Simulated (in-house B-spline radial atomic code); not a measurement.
# Lv⁶⁹⁺: excited configurations

Aim: the energies of several excited configurations of Lv⁶⁹⁺ above a reference configuration, each from its own self-consistent run.

Method: Dirac-Hartree-Fock, average of configuration, Fermi nucleus, basis-set limit. Code: in-house B-spline radial atomic code version 1.

### Step 1. The system

- element: livermorium (Z = 116)
- charge: +69
- electrons: 47
- configuration: [Kr] 4d10 4f1
- Hamiltonian: Dirac-Coulomb
- nucleus: Fermi, rms radius 6.123 fm

Outer shells as boxes (Hund's rule):

[Kr] 4d10 4f1
```
[Kr] core
4d [↑↓][↑↓][↑↓][↑↓][↑↓]
4f [↑ ][  ][  ][  ][  ][  ][  ]
```

The boxes draw the filling by Hund's rule, which heavy ions in jj coupling don't follow; these runs average over all states of the configuration.

The configuration is taken from the isoelectronic series, and need not be the lowest at this charge.

Settings, as recorded:

```ini
Z = 116
electrons = 47.0
configuration = [Kr] 4d10 4f1
hamiltonian = dirac
method = hf
spin_polarised = False
nucleus = fermi
rms_radius = 6.122588435307758
mass_number = 293
atomic_mass = 293.204583
speed_of_light = 137.035999084
```

The reference is known from an earlier run: -48233.648995 hartree in all. Up to eight levels, counted from the top:

```csv
orbital,occupation,energy (eV),<r> (bohr)
3d5/2,6,-10869.1,0.1047
4s1/2,2,-7202.48,0.2053
4p1/2,2,-6951.40,0.1997
4p3/2,4,-5858.91,0.2362
4d3/2,4,-5472.32,0.2244
4d5/2,6,-5291.39,0.2335
4f5/2,0.428571,-4875.06,0.2079
4f7/2,0.571429,-4817.28,0.2119
```

### Step 2. [Kr] 4d9 4f1 8p1

Settings: those of step 1 with these lines changed.

```diff
@@ -2,3 +2,3 @@
 electrons = 47.0
-configuration = [Kr] 4d10 4f1
+configuration = [Kr] 4d9 4f1 8p1
 hamiltonian = dirac
```

Results of the run (chosen fields of its result record, rounded):

```text
status: converged
iterations: 8
energy [hartree]: {"total": -48082.1565775, "kinetic": 73436.7096066, "nuclear": -129483.960563, "coulomb": 8507.97037343, "exact_exchange": -542.875994973}
breit [hartree]: {"gaunt": 98.63819, "retardation": -9.615911, "frequency_dependence": -2.976782}
qed [hartree]: {"uehling": -40.60872, "wichmann_kroll": 2.608074}
recoil [hartree]: 0.04295185
orbitals [hartree, bohr; first row names the columns]:
  - ["name", "occ", "eps", "<r>"]
  - ["1s1/2", 2.0, -7950.4477, 0.0091514]
  - ["2s1/2", 2.0, -1776.0509, 0.037463]
  - ["2p1/2", 2.0, -1737.8301, 0.028688]
  - ["2p3/2", 4.0, -1247.7983, 0.042792]
  - ["3s1/2", 2.0, -593.31499, 0.099304]
  - ["3p1/2", 2.0, -574.43312, 0.091356]
  - ["3p3/2", 4.0, -452.11969, 0.11546]
  - ["3d3/2", 4.0, -422.75324, 0.098313]
  - ["3d5/2", 6.0, -402.83916, 0.10469]
  - ["4s1/2", 2.0, -267.34542, 0.20489]
  - ["4p1/2", 2.0, -258.11316, 0.19921]
  - ["4p3/2", 4.0, -217.71819, 0.23546]
  - ["4d3/2", 3.6, -203.71404, 0.22342]
  - ["4d5/2", 5.4, -197.01167, 0.23245]
  - ["4f5/2", 0.42857, -181.83848, 0.20686]
  - ["4f7/2", 0.57143, -179.69321, 0.21088]
  - ["8p1/2", 0.33333, -47.779737, 1.086]
  - ["8p3/2", 0.66667, -44.439035, 1.1687]
sum_r [bohr^k]: {"-1": 1117.537, "1": 7.34614, "2": 2.725642}
energy_minus_base [hartree]: 151.492417
```

Wall time 1.5 s (1 thread, shared host).

energy_minus_base is the energy less that of the reference run.

### Step 3. Run with [Kr] 4d9 4f1 7d1

Settings: those of step 2 with these lines changed.

```diff
@@ -2,3 +2,3 @@
 electrons = 47.0
-configuration = [Kr] 4d9 4f1 8p1
+configuration = [Kr] 4d9 4f1 7d1
 hamiltonian = dirac
```

Results of the run:

```text
status: converged
iterations: 8
energy [hartree]: {"total": -48093.2151264, "kinetic": 73443.260638, "nuclear": -129515.888059, "coulomb": 8522.3513859, "exact_exchange": -542.939091247}
breit [hartree]: {"gaunt": 98.63067, "retardation": -9.616121, "frequency_dependence": -2.974582}
qed [hartree]: {"uehling": -40.60601, "wichmann_kroll": 2.607862}
recoil [hartree]: 0.04296444
orbitals [hartree, bohr; first row names the columns]:
  - ["name", "occ", "eps", "<r>"]
  - ["1s1/2", 2.0, -7950.1427, 0.0091514]
  - ["2s1/2", 2.0, -1775.7074, 0.037463]
  - ["2p1/2", 2.0, -1737.4905, 0.028688]
  - ["2p3/2", 4.0, -1247.4528, 0.042792]
  - ["3s1/2", 2.0, -592.98846, 0.099307]
  - ["3p1/2", 2.0, -574.10253, 0.091359]
  - ["3p3/2", 4.0, -451.79926, 0.11546]
  - ["3d3/2", 4.0, -422.42767, 0.098318]
  - ["3d5/2", 6.0, -402.51624, 0.10469]
  - ["4s1/2", 2.0, -267.05369, 0.2049]
  - ["4p1/2", 2.0, -257.81989, 0.19923]
  - ["4p3/2", 4.0, -217.43435, 0.23549]
  - ["4d3/2", 3.6, -203.43142, 0.22345]
  - ["4d5/2", 5.4, -196.73141, 0.23248]
  - ["4f5/2", 0.42857, -181.5497, 0.2069]
  - ["4f7/2", 0.57143, -179.40566, 0.21092]
  - ["7d3/2", 0.4, -57.183925, 0.87726]
  - ["7d5/2", 0.6, -56.230026, 0.89288]
sum_r [bohr^k]: {"-1": 1117.813, "1": 7.092291, "2": 2.153419}
energy_minus_base [hartree]: 140.433868
```

It took 0.8 s on 1 thread, shared host.

### Step 4. Run with [Kr] 4d10 5s1

Settings: those of step 3 with these lines changed.

```diff
@@ -2,3 +2,3 @@
 electrons = 47.0
-configuration = [Kr] 4d9 4f1 7d1
+configuration = [Kr] 4d10 5s1
 hamiltonian = dirac
```

Results of the run:

```text
status: converged
iterations: 8
energy [hartree]: {"total": -48202.958171, "kinetic": 73629.2732288, "nuclear": -129882.923415, "coulomb": 8599.50754705, "exact_exchange": -548.815531935}
breit [hartree]: {"gaunt": 98.98837, "retardation": -9.661154, "frequency_dependence": -2.972479}
qed [hartree]: {"uehling": -40.70177, "wichmann_kroll": 2.613307}
recoil [hartree]: 0.04309955
orbitals [hartree, bohr; first row names the columns]:
  - ["name", "occ", "eps", "<r>"]
  - ["1s1/2", 2.0, -7947.596, 0.0091515]
  - ["2s1/2", 2.0, -1773.6252, 0.037468]
  - ["2p1/2", 2.0, -1735.2472, 0.028694]
  - ["2p3/2", 4.0, -1245.4189, 0.042804]
  - ["3s1/2", 2.0, -591.54801, 0.099327]
  - ["3p1/2", 2.0, -572.55475, 0.091395]
  - ["3p3/2", 4.0, -450.36606, 0.11551]
  - ["3d3/2", 4.0, -420.90728, 0.098261]
  - ["3d5/2", 6.0, -401.0345, 0.10462]
  - ["4s1/2", 2.0, -265.91236, 0.20494]
  - ["4p1/2", 2.0, -256.62912, 0.19931]
  - ["4p3/2", 4.0, -216.28309, 0.23571]
  - ["4d3/2", 4.0, -202.08959, 0.22377]
  - ["4d5/2", 6.0, -195.39871, 0.23286]
  - ["5s1/2", 1.0, -147.18215, 0.35875]
sum_r [bohr^k]: {"-1": 1120.98, "1": 6.588457, "2": 1.427663}
energy_minus_base [hartree]: 30.6908239
```

Run time: 0.54 s. Hardware: 1 thread, shared host.

### Step 5. [Kr] 4d9 4f1 5g1

Settings: those of step 4 with these lines changed.

```diff
@@ -2,3 +2,3 @@
 electrons = 47.0
-configuration = [Kr] 4d10 5s1
+configuration = [Kr] 4d9 4f1 5g1
 hamiltonian = dirac
```

Results of the run:

```text
status: converged
iterations: 8
energy [hartree]: {"total": -48138.0967815, "kinetic": 73486.1683839, "nuclear": -129668.614199, "coulomb": 8587.80110633, "exact_exchange": -543.452072881}
breit [hartree]: {"gaunt": 98.59647, "retardation": -9.610435, "frequency_dependence": -2.973788}
qed [hartree]: {"uehling": -40.60605, "wichmann_kroll": 2.607863}
recoil [hartree]: 0.04309148
orbitals [hartree, bohr; first row names the columns]:
  - ["name", "occ", "eps", "<r>"]
  - ["1s1/2", 2.0, -7948.8254, 0.0091514]
  - ["2s1/2", 2.0, -1774.3584, 0.037463]
  - ["2p1/2", 2.0, -1736.1527, 0.028687]
  - ["2p3/2", 4.0, -1246.0932, 0.04279]
  - ["3s1/2", 2.0, -591.54138, 0.099299]
  - ["3p1/2", 2.0, -572.66632, 0.091351]
  - ["3p3/2", 4.0, -450.33639, 0.11546]
  - ["3d3/2", 4.0, -420.98409, 0.098307]
  - ["3d5/2", 6.0, -401.06488, 0.10468]
  - ["4s1/2", 2.0, -265.60275, 0.20499]
  - ["4p1/2", 2.0, -256.36802, 0.19931]
  - ["4p3/2", 4.0, -216.03807, 0.23569]
  - ["4d3/2", 3.6, -202.02492, 0.22367]
  - ["4d5/2", 5.4, -195.33873, 0.23274]
  - ["4f5/2", 0.42857, -180.12636, 0.20714]
  - ["4f7/2", 0.57143, -177.98585, 0.21117]
  - ["5g7/2", 0.44444, -101.68192, 0.36558]
  - ["5g9/2", 0.55556, -101.35365, 0.36792]
sum_r [bohr^k]: {"-1": 1119.129, "1": 6.575923, "2": 1.420287}
energy_minus_base [hartree]: 95.5522134
```

It took 0.97 s on 1 thread, shared host.

Radial density 4πr²n(r) and radial functions P(r) = rR(r):

```csv
r (bohr),4πr²n,4d5/2,4f7/2,5g9/2
0.000951,89.30,0.0001,0.0000,0.0000
0.00139,123.6,0.0003,0.0000,0.0000
0.00203,162.0,0.0008,0.0000,0.0000
0.00297,197.7,0.0024,0.0000,0.0000
0.00434,219.1,0.0068,0.0001,0.0000
0.00634,215.5,0.0188,0.0003,0.0000
0.00927,191.9,0.0503,0.0012,0.0000
0.0136,180.1,0.1288,0.0047,0.0001
0.0198,208.4,0.3007,0.0174,0.0003
0.0289,236.0,0.6328,0.0601,0.0016
0.0423,206.2,1.1300,0.1898,0.0082
0.0618,204.8,1.5264,0.5177,0.0368
0.0904,223.5,1.1609,1.1646,0.1428
0.132,128.3,-0.4279,1.9954,0.4514
0.193,115.2,-2.1495,2.3552,1.0881
0.282,71.57,-2.0327,1.6425,1.7843
0.412,9.401,-0.6990,0.5395,1.6872
0.603,0.5294,-0.0675,0.0578,0.6956
0.881,0.006903,-0.0011,0.0012,0.0839
1.29,2.463e-06,0.0000,0.0000,0.0016
```

On the record's full grid the radial density has clear maxima near r = 0.0053, 0.029, 0.075, 0.19 bohr.

X-ray form factor of the spherical density:

```csv
sinθ/λ (1/Å),f (electrons)
0,47.000
0.1,46.896
0.2,46.584
0.3,46.074
0.4,45.375
0.6,43.476
0.8,41.043
1,38.253
1.4,32.312
1.8,26.809
2.5,19.794
4,13.088
6,8.064
```

### Step 6. Configuration [Kr] 4d10 6d1

Settings: those of step 5 with these lines changed.

```diff
@@ -2,3 +2,3 @@
 electrons = 47.0
-configuration = [Kr] 4d9 4f1 5g1
+configuration = [Kr] 4d10 6d1
 hamiltonian = dirac
```

Results of the run:

```text
status: converged
iterations: 8
energy [hartree]: {"total": -48134.6454038, "kinetic": 73493.5067245, "nuclear": -129627.047252, "coulomb": 8546.49452083, "exact_exchange": -547.599397273}
breit [hartree]: {"gaunt": 98.82341, "retardation": -9.641477, "frequency_dependence": -2.97736}
qed [hartree]: {"uehling": -40.60352, "wichmann_kroll": 2.607709}
recoil [hartree]: 0.04302706
orbitals [hartree, bohr; first row names the columns]:
  - ["name", "occ", "eps", "<r>"]
  - ["1s1/2", 2.0, -7949.1681, 0.0091514]
  - ["2s1/2", 2.0, -1774.9024, 0.037468]
  - ["2p1/2", 2.0, -1736.625, 0.028691]
  - ["2p3/2", 4.0, -1246.7125, 0.042801]
  - ["3s1/2", 2.0, -592.67221, 0.099328]
  - ["3p1/2", 2.0, -573.74148, 0.091384]
  - ["3p3/2", 4.0, -451.50974, 0.11549]
  - ["3d3/2", 4.0, -422.08332, 0.098239]
  - ["3d5/2", 6.0, -402.20027, 0.1046]
  - ["4s1/2", 2.0, -266.83682, 0.20487]
  - ["4p1/2", 2.0, -257.63529, 0.1992]
  - ["4p3/2", 4.0, -217.21551, 0.23542]
  - ["4d3/2", 4.0, -203.06951, 0.22351]
  - ["4d5/2", 6.0, -196.36119, 0.23256]
  - ["6d3/2", 0.4, -79.801419, 0.61783]
  - ["6d5/2", 0.6, -78.226736, 0.63113]
sum_r [bohr^k]: {"-1": 1118.771, "1": 6.850781, "2": 1.72212}
energy_minus_base [hartree]: 99.003591
```

Run time: 0.53 s. Hardware: 1 thread, shared host.

### Step 7. Energies above the reference

| net move | configuration | energy above the reference (eV) | largest <r> (bohr) |
| --- | --- | --- | --- |
| 4f → 5s | [Kr] 4d10 5s1 | 835.14 | 0.359 |
| 4d → 5g | [Kr] 4d9 4f1 5g1 | 2600.11 | 0.368 |
| 4f → 6d | [Kr] 4d10 6d1 | 2694.02 | 0.631 |
| 4d → 7d | [Kr] 4d9 4f1 7d1 | 3821.40 | 0.893 |
| 4d → 8p | [Kr] 4d9 4f1 8p1 | 4122.32 | 1.17 |

Quantum defects of the promoted electron, δ = n − ζ/√(−2ε) with ζ = 70 and ε its orbital energy in hartree:

| promotion | δ |
| --- | --- |
| 4f → 5s | 0.920 |
| 4d → 5g | 0.087 |
| 4f → 6d | 0.426 |
| 4d → 7d | 0.421 |
| 4d → 8p | 0.666 |

What this shows: The energies run from 835.14 eV (4f → 5s) to 4122.32 eV (4d → 8p). Of those tabulated, the defect is largest for 5s (0.92) and least for 5g (0.09); at this charge much of the defect is relativistic. Two partly filled shells share a symmetry and can mix in the average, which may lower the energy, for: 4d → 7d. These are averages over configurations, without correlation, not spectroscopic levels.
